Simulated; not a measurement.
# AlZnNO: the cost of one run

Method: DFT PBE, scalar-relativistic, plane waves, PAW, and further levels as typed in the inputs.

## Step 1: The starting structure

It takes space group Pmc2_1 (No. 26, orthorhombic). Conventional cell: a = 3.110 Å, b = 33.716 Å, c = 4.980 Å, α = 90.00°, β = 90.00°, γ = 90.00°. Al (site symmetry m) has 1 O at 1.83 Å and 3 N at 1.86 to 1.88 Å as nearest neighbours. Around N (site symmetry m) lie 3 Al at 1.86 to 1.87 Å and 1 Zn at 1.94 Å. Al (site symmetry m) has 4 N at 1.87 to 1.90 Å as nearest neighbours. N (site symmetry m) is surrounded by 4 Al at 1.88 to 1.91 Å. Al (site symmetry m) has 4 N at 1.89 to 1.91 Å as nearest neighbours. N (site symmetry m) has 4 Al at 1.89 to 1.90 Å as nearest neighbours. Al (site symmetry m) is surrounded by 4 N at 1.89 to 1.90 Å. Only part of the 24 independent sites is listed.

Coordinates:

```xyz
48
Lattice="3.1100 0.0000 0.0000 0.0000 4.9800 0.0000 0.0000 0.0000 33.7161" Properties=species:S:1:pos:R:3 pbc="T T T"
Al    0.0000    4.9488    0.3169
N     0.0000    1.8310    0.3626
Al    1.5550    2.4316    1.2085
N     1.5550    4.3300    1.1780
Al    1.5550    4.9235    2.9907
N     1.5550    1.8434    3.0097
Al    0.0000    2.4292    3.9016
N     0.0000    4.3329    3.8884
Al    0.0000    4.9210    5.6897
N     0.0000    1.8431    5.6990
Al    1.5550    2.4304    6.5971
N     1.5550    4.3331    6.5896
Al    1.5550    4.9204    8.3878
N     1.5550    1.8431    8.3953
Al    0.0000    2.4310    9.2952
N     0.0000    4.3331    9.2860
Al    0.0000    4.9192   11.0833
N     0.0000    1.8429   11.0965
Al    1.5550    2.4335   11.9942
N     1.5550    4.3334   11.9753
Al    1.5550    4.9216   13.7764
N     1.5550    1.8400   13.8069
Al    0.0000    2.4588   14.6681
N     0.0000    4.3210   14.6223
Zn    0.0000    4.9319   16.4607
O     0.0000    1.9736   16.4288
Zn    1.5550    2.5135   17.5266
O     1.5550    4.4781   17.5840
Zn    1.5550    0.0212   19.4438
O     1.5550    1.9888   19.3930
Zn    0.0000    2.5155   20.4604
O     0.0000    4.4784   20.5043
Zn    0.0000    0.0254   22.3745
O     0.0000    1.9898   22.3345
Zn    1.5550    2.5154   23.3953
O     1.5550    4.4792   23.4325
Zn    1.5550    0.0254   25.3057
O     1.5550    1.9892   25.2684
Zn    0.0000    2.5154   26.3265
O     0.0000    4.4798   26.3664
Zn    0.0000    0.0255   28.2406
O     0.0000    1.9884   28.1966
Zn    1.5550    2.5112   29.2571
O     1.5550    4.4788   29.3080
Zn    1.5550    0.0235   31.1744
O     1.5550    1.9881   31.1170
Zn    0.0000    2.4419   32.2403
O     0.0000    4.4636   32.2722
```

## Step 2: Single point: Al12Zn12N12O12 interface cell, no spin

Input file input.yaml:

```yaml
crystal:
  lattice:
    - [3.11, 0.0, 0.0]
    - [0.0, 4.98, 0.0]
    - [0.0, 0.0, 33.716059]
  atoms:
    - { symbol: Al, position: [0.0, 0.993735, 0.009398] }
    - { symbol: "N", position: [0.0, 0.367667, 0.010754] }
    - { symbol: Al, position: [0.5, 0.488267, 0.035843] }
    - { symbol: "N", position: [0.5, 0.869474, 0.034939] }
    - { symbol: Al, position: [0.5, 0.988646, 0.088704] }
    - { symbol: "N", position: [0.5, 0.370157, 0.089265] }
    - { symbol: Al, position: [0.0, 0.487791, 0.115718] }
    - { symbol: "N", position: [0.0, 0.870069, 0.115329] }
    - { symbol: Al, position: [0.0, 0.988152, 0.168754] }
    - { symbol: "N", position: [0.0, 0.370105, 0.169028] }
    - { symbol: Al, position: [0.5, 0.488029, 0.195665] }
    - { symbol: "N", position: [0.5, 0.870106, 0.195443] }
    - { symbol: Al, position: [0.5, 0.988029, 0.248779] }
    - { symbol: "N", position: [0.5, 0.370106, 0.249001] }
    - { symbol: Al, position: [0.0, 0.488152, 0.275691] }
    - { symbol: "N", position: [0.0, 0.870105, 0.275417] }
    - { symbol: Al, position: [0.0, 0.987791, 0.328726] }
    - { symbol: "N", position: [0.0, 0.370069, 0.329116] }
    - { symbol: Al, position: [0.5, 0.488646, 0.355741] }
    - { symbol: "N", position: [0.5, 0.870157, 0.35518] }
    - { symbol: Al, position: [0.5, 0.988267, 0.408602] }
    - { symbol: "N", position: [0.5, 0.369474, 0.409505] }
    - { symbol: Al, position: [0.0, 0.493735, 0.435047] }
    - { symbol: "N", position: [0.0, 0.867667, 0.43369] }
    - { symbol: Zn, position: [0.0, 0.990351, 0.488215] }
    - { symbol: O, position: [0.0, 0.396309, 0.48727] }
    - { symbol: Zn, position: [0.5, 0.504714, 0.51983] }
    - { symbol: O, position: [0.5, 0.899211, 0.521532] }
    - { symbol: Zn, position: [0.5, 0.004259, 0.576694] }
    - { symbol: O, position: [0.5, 0.399351, 0.575187] }
    - { symbol: Zn, position: [0.0, 0.505122, 0.606843] }
    - { symbol: O, position: [0.0, 0.899275, 0.608147] }
    - { symbol: Zn, position: [0.0, 0.005107, 0.663616] }
    - { symbol: O, position: [0.0, 0.399556, 0.66243] }
    - { symbol: Zn, position: [0.5, 0.50511, 0.693892] }
    - { symbol: O, position: [0.5, 0.899435, 0.694996] }
    - { symbol: Zn, position: [0.5, 0.00511, 0.750552] }
    - { symbol: O, position: [0.5, 0.399435, 0.749448] }
    - { symbol: Zn, position: [0.0, 0.505107, 0.780829] }
    - { symbol: O, position: [0.0, 0.899556, 0.782014] }
    - { symbol: Zn, position: [0.0, 0.005122, 0.837602] }
    - { symbol: O, position: [0.0, 0.399275, 0.836297] }
    - { symbol: Zn, position: [0.5, 0.504259, 0.86775] }
    - { symbol: O, position: [0.5, 0.899351, 0.869258] }
    - { symbol: Zn, position: [0.5, 0.004714, 0.924615] }
    - { symbol: O, position: [0.5, 0.399211, 0.922912] }
    - { symbol: Zn, position: [0.0, 0.490351, 0.95623] }
    - { symbol: O, position: [0.0, 0.896309, 0.957175] }
scf:
  occupations: { method: fixed }
  n_extra_bands: 4
output:
  write_density: true
  write_potential: true
  elf: true
  volumetric_format: npy
kpoints:
  mp_grid: { grid: [4, 3, 1] }
hamiltonian:
  xc: pbe
```

Run with:

```console
$ dft run input.yaml --threads 8 --pin off --max-ram 23552MiB --backend cpu --events-out ev --progress --plain --runs-dir out
```

What time and memory should one allow on 8 threads of Intel Xeon 6975P-C (Granite Rapids), shared host?

About 5.8 s, with a peak of 2.5 GiB.
